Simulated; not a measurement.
# Sr3SnO: the cost of one run

Program: an electronic-structure code. Level of theory: DFT PBE, scalar-relativistic, plane waves, PAW. These are calculated values, not measurements.

1 further run of the same task is left out (set aside as unsound or not needed).

### Step 1. The system as given

It takes space group Pm-3m (No. 221, cubic). The conventional cell has a = 5.175 Å, b = 5.175 Å, c = 5.175 Å, α = 90.00°, β = 90.00°, γ = 90.00°. Around Sr (site symmetry 4/mmm) lie 2 O at 2.59 Å. Around Sn (site symmetry m-3m) lie 12 Sr at 3.66 Å. O (site symmetry m-3m) is surrounded by 6 Sr at 2.59 Å.

As a file:

```xyz
5
Lattice="5.1749 0.0000 0.0000 0.0000 5.1749 0.0000 0.0000 0.0000 5.1749" Properties=species:S:1:pos:R:3 pbc="T T T"
Sr    0.0000    2.5875    0.0000
Sr    0.0000    0.0000    2.5875
Sr    2.5875    0.0000    0.0000
Sn    2.5875    2.5875    2.5875
O     0.0000    0.0000    0.0000
```

The cell was relaxed beforehand at this level, from a generated guess; it is a trial structure. At a tolerance of 0.05 Å it has space group Pm-3m (No. 221); it has 27.72 Å³/atom, an uncorrected energy of -1.51 eV/atom over the elements.

### Step 2. Electronic structure at the relaxed geometry

File input.yaml:

```yaml
crystal:
  lattice:
    - [5.1749388805, 0.0, 0.0]
    - [0.0, 5.1749388805, 0.0]
    - [0.0, 0.0, 5.1749388805]
  atoms:
    - { symbol: Sr, position: [0.0, 0.5, 0.0] }
    - { symbol: Sr, position: [0.0, 0.0, 0.5] }
    - { symbol: Sr, position: [0.5, 0.0, 0.0] }
    - { symbol: Sn, position: [0.5, 0.5, 0.5] }
    - { symbol: O, position: [0.0, 0.0, 0.0] }
basis:
  ecutwfc: 420
kpoints:
  mp_grid: { grid: [8, 8, 8] }
  band_path:
    path:
      - [[0.0, 0.0, 0.0], [0.0, 0.5, 0.0], [0.5, 0.5, 0.0], [0.0, 0.0, 0.0], [0.5, 0.5, 0.5], [0.0, 0.5, 0.0]]
      - [[0.5, 0.5, 0.5], [0.5, 0.5, 0.0]]
    npoints: 14
hamiltonian:
  xc: pbe
scf:
  occupations: { method: gaussian, width: 0.1 }
  n_extra_bands: 12
output:
  forces: true
  stress: true
  eigenvalues: true
  populations: true
  dos: { projected: true, de: 0.02, nscf_kmesh: { grid: [10, 10, 10] } }
  bader: true
  write_density: true
  write_potential: true
  elf: true
  volumetric_format: npy
```

Run with:

```
$ dft run input.yaml --threads 1 --pin off --max-ram 2560MiB --backend cpu --events-out ev --progress --plain --runs-dir out
```

**Question.** How long does this run take on 1 thread of Intel Xeon 6975P-C (Granite Rapids), shared host, and how much memory does it need?

About 34 s, with a peak of 0.56 GiB.
